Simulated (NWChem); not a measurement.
System: 1-butanol (C$_{4}$H$_{10}$O); SMILES CCCCO

```xyz
15

C      0.3332    -2.5011     0.0000
C     -0.5022    -1.2303     0.0000
C      0.3354     0.0404     0.0000
C     -0.4889     1.3102     0.0000
O      0.3821     2.4105     0.0000
H      0.9847    -2.5511    -0.8872
H     -0.2982    -3.4026     0.0000
H      0.9847    -2.5511     0.8872
H     -1.1696    -1.2289     0.8804
H     -1.1696    -1.2289    -0.8804
H      0.9991     0.0599     0.8818
H      0.9991     0.0599    -0.8818
H     -1.1539     1.3142     0.8892
H     -1.1539     1.3142    -0.8892
H     -0.1440     3.2152     0.0000
```
Atoms are numbered in this order, from 1.

Computed with NWChem. Pople sets run with spherical d functions. All runs use the structure optimised with PBE0/def2-SVP. B3LYP is NWChem's, with the RPA form of VWN correlation. Total energies compare along this basis series because the functional is fixed.

| level | basis functions | energy (Ha) | highest occupied level (eV) | orbital gap (eV) | dipole (D) |
|---|---|---|---|---|---|
| B3LYP/STO-3G | 35 | -230.7145 | -3.71 | 12.34 | 1.25 |
| B3LYP/3-21G | 65 | -232.3806 | -6.63 | 9.47 | 1.56 |
| B3LYP/6-31G* | 90 | -233.6562 | … | … | 1.47 |
| B3LYP/6-31+G* | 110 | -233.6701 | -7.55 | 7.53 | 1.70 |
| B3LYP/def2-SVP | 120 | -233.4943 | -7.23 | 8.67 | 1.46 |
| B3LYP/def2-SVPD | 183 | -233.5176 | -7.64 | 7.93 | 1.55 |
| B3LYP/def2-TZVP | 215 | -233.7646 | -7.53 | 8.28 | 1.51 |
| B3LYP/6-311++G** | 180 | -233.7427 | -7.60 | 7.29 | 1.64 |

Fill in the missing entries.


- B3LYP/6-31G*, highest occupied level (eV): -7.10
- B3LYP/6-31G*, orbital gap (eV): 9.29
